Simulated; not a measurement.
# Sc: a trial structure relaxed

Aim: relax Sc from this start, alpha-boron type (R-3m, No. 166), and see where it ends.

Computed with an electronic-structure code (DFT PBE, scalar-relativistic, plane waves, PAW, unless a step's input says otherwise).

### Step 1. The structure to begin with

The structure is trigonal, space group R-3m (No. 166). The conventional cell has a = 7.563 Å, b = 7.563 Å, c = 19.347 Å, α = 90.00°, β = 90.00°, γ = 120.00°. Sc (site symmetry m) has 6 Sc at 2.57 to 2.78 Å as nearest neighbours. Sc (site symmetry m) has 7 Sc at 2.75 to 3.10 Å as nearest neighbours.

Coordinates:

```
CELL_PARAMETERS angstrom
3.78151 2.18325 6.44899
-3.78151 2.18325 6.44899
0.00000 -4.36651 6.44899
ATOMIC_POSITIONS crystal
Sc 0.01019 0.65361 0.01019
Sc 0.01019 0.01019 0.65361
Sc 0.65361 0.01019 0.01019
Sc 0.98981 0.34639 0.98981
Sc 0.34639 0.98981 0.98981
Sc 0.98981 0.98981 0.34639
Sc 0.22118 0.63060 0.22118
Sc 0.22118 0.22118 0.63060
Sc 0.63060 0.22118 0.22118
Sc 0.77882 0.36940 0.77882
Sc 0.36940 0.77882 0.77882
Sc 0.77882 0.77882 0.36940
```

### Step 2. A first look at the start

Contents of input.yaml:

```yaml
crystal:
  lattice:
    - [3.781507387, 2.1832543079, 6.4489908732]
    - [-3.781507387, 2.1832543079, 6.4489908732]
    - [0.0, -4.3665086156, 6.4489908732]
  atoms:
    - { symbol: Sc, position: [0.01019, 0.65361, 0.01019] }
    - { symbol: Sc, position: [0.01019, 0.01019, 0.65361] }
    - { symbol: Sc, position: [0.65361, 0.01019, 0.01019] }
    - { symbol: Sc, position: [0.98981, 0.34639, 0.98981] }
    - { symbol: Sc, position: [0.34639, 0.98981, 0.98981] }
    - { symbol: Sc, position: [0.98981, 0.98981, 0.34639] }
    - { symbol: Sc, position: [0.22118, 0.6306, 0.22118] }
    - { symbol: Sc, position: [0.22118, 0.22118, 0.6306] }
    - { symbol: Sc, position: [0.6306, 0.22118, 0.22118] }
    - { symbol: Sc, position: [0.77882, 0.3694, 0.77882] }
    - { symbol: Sc, position: [0.3694, 0.77882, 0.77882] }
    - { symbol: Sc, position: [0.77882, 0.77882, 0.3694] }
basis:
  ecutwfc: 420
kpoints:
  mp_grid: { grid: [3, 3, 3] }
hamiltonian:
  xc: pbe
scf:
  occupations: { method: gaussian, width: 0.1 }
  lower_state_search: "off"
output:
  forces: true
  stress: true
  eigenvalues: true
```

The program printed, cut to the lines that bear on the results:

```text
[...]
SCF converged after 9 iterations
Free energy (F): -25609.802875 eV
[...]
E sigma→0 (E₀):  -25609.749835 eV
Entropy (-TS):   -0.106079 eV (-8.840 meV/atom)
Fermi energy:    8.009373 eV
[...]
--- Forces (eV/Å), atoms counted from 1 ---
  atom   1  Sc     1.48928776    -0.85984069    -0.98075032
  atom   2  Sc    -0.00000000     1.71968138    -0.98075032
  atom   3  Sc    -1.48928776    -0.85984069    -0.98075032
  atom   4  Sc    -1.48928776     0.85984069     0.98075032
  atom   5  Sc     1.48928776     0.85984069     0.98075032
  atom   6  Sc     0.00000000    -1.71968138     0.98075032
  atom   7  Sc     2.06146226    -1.19018579     0.53411168
  atom   8  Sc     0.00000000     2.38037159     0.53411168
[...]
--- Stress (GPa, compression-positive) ---
       12.031381       0.000000       0.000000
        0.000000      12.031381       0.000000
        0.000000       0.000000      15.212405
  P = ⅓ Tr σ = 13.0917 GPa (130.917 kbar)
--- Band table (eV; the first three rows and the last of 6) ---
[...]
```

It took 6.9 s on 1 thread of an x86-64 CPU, shared host; peak memory 0.62 GiB.

The probe gives pressure 13.1 GPa, largest force 2.44 eV/Å, gap on this mesh none (metal). Stress or forces are large, so a loose relaxation on a coarse mesh comes first.

(Continued in part 2 of 3.)
